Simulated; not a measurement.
# LuHf2O2: from a guess to a relaxed structure, part 4 of 4

Aim: relax a trial structure of LuHf2O2 and see where it ends.

DFT PBE, scalar-relativistic, plane waves, PAW. Earlier steps stand in the parts before.

**6. Changed: hubbard.sites [{species: Hf, l: d, u_eff: 1.0}], hubbard.double_counting fll, occupations.method fermi_dirac, occupations.width 0.3, dr2_threshold 1.0e-06**

Contents of input.yaml:

```yaml
crystal:
  lattice:
    - [2.7617572581, -5.157084509, 0.0]
    - [2.7617572581, 5.157084509, 0.0]
    - [0.0, 0.0, 3.2219175583]
  atoms:
    - { symbol: Lu, position: [0.5, 0.5, 0.0] }
    - { symbol: Hf, position: [0.8377833627, 0.1622166373, 0.5] }
    - { symbol: Hf, position: [0.1622166373, 0.8377833627, 0.5] }
    - { symbol: O, position: [0.7749125661, 0.7749125661, 0.5] }
    - { symbol: O, position: [0.2250874339, 0.2250874339, 0.5] }
basis:
  ecutwfc: 420
kpoints:
  mp_grid: { grid: [8, 8, 12] }
hamiltonian:
  xc: pbe
  hubbard: { sites: [{ species: Hf, l: d, u_eff: 1.0 }], double_counting: fll }
scf:
  occupations: { method: fermi_dirac, width: 0.3 }
  convergence: { dr2_threshold: 1.0e-06 }
output:
  forces: true
  eigenvalues: true
  stress: true
```

The run is started by

```
$ dft run input.yaml --threads 1 --pin off --max-ram 2560MiB --backend cpu --events-out ev --progress --plain --runs-dir out
```

The log of the run (excerpt; [...] marks lines left out):

```text
Warning: scf.convergence.dr2_threshold = 1e-6 eV is looser than this run's default, which is 1e-7 eV or tighter. The error in the forces grows as the threshold's square root, so leave the key out unless less accurate forces are enough
Warning: output.stress: scf.convergence.dr2_threshold = 1e-6 eV is looser than the 5e-10 eV advised for a printed stress (1e-10 eV for each atom of the cell: 5). What an SCF threshold leaves in a stress goes as its square root, and in the free energy as the threshold itself, and one [...]
Warning: RAYON_NUM_THREADS=1 ignored (pool sized by the plan → 1); use --threads N
[...]
SCF converged after 13 iterations (11 of them on 54 bands)
Free energy (F): -47312.697089 eV
[...]
E sigma→0 (E₀):  -47312.240462 eV
Entropy (-TS):   -0.913254 eV (-182.651 meV/atom)
Fermi energy:    15.854286 eV
[...]
--- Forces (eV/Å), atoms counted from 1 ---
  atom   1  Lu     0.00000000    -0.00000000     0.00000000
  atom   2  Hf    -0.00000000     0.18973291     0.00000000
  atom   3  Hf     0.00000000    -0.18973291     0.00000000
[...]
--- Stress (GPa, compression-positive) ---
        1.726706       0.000000      -0.000000
        0.000000       1.782970      -0.000000
       -0.000000       0.000000       1.372142
  P = ⅓ Tr σ = 1.6273 GPa (16.273 kbar)
--- Band table (eV; the first three rows and the last of 147) ---
[...]
Occupation matrices written to <dir>
```

Wall time 2.5 min (1 thread of Intel Xeon Platinum 8259CL at 2.50GHz (Skylake/Cascade Lake), shared host); peak memory 1.3 GiB.

| run | ending | energy change | pressure (GPa) | gap (eV) | force (eV/Å) | cycles | time |
| --- | --- | --- | --- | --- | --- | --- | --- |
| step 5 | converged | 0 | 0.0 | 0.00 | 0.00 | - | 6.7 min |
| variant | converged | +381.0 meV/atom (σ→0) (U changed: no physical gain or loss) | 1.6 | 0.00 | 0.19 | 13 | 2.5 min |

Changing the Hubbard U, smearing and convergence setting moves the energy by +381.0 meV/atom (σ→0 values), and the pressure goes from 0.0 to 1.6 GPa and the largest force goes from 0.00 to 0.19 eV/Å. The U term adds an energy of its own, so the shift says nothing about which run is better.

**7. Outcome**

The summary covers parts 1 to 4. Changes of volume or cell count from the first structure of part 1.

| quantity | value |
| --- | --- |
| symmetry at the end (tolerance 0.05 Å) | space group Cmmm (No. 65) |
| conventional cell | a = 5.524 Å, b = 10.314 Å, c = 3.222 Å, α = 90.00°, β = 90.00°, γ = 90.00° |
| volume | 18.36 Å³/atom |
| energy over the elements (uncorrected; H, N, O, F and Cl as molecules) | -1.81 eV/atom |
| gap on the mesh | none (metal) |

The space group Cmmm (No. 65) is kept, and the volume per atom grows by 18.6 % from the first guess. A negative formation energy is needed for stability but isn't enough; other structures and compounds were not set against it here. No finished test with a distortion of lower symmetry is shown, so the end may be a saddle point. Spin-orbit coupling is left out for Hf, Lu. The final runs have no spin polarisation, so no magnetic state was tried and one may lie lower.
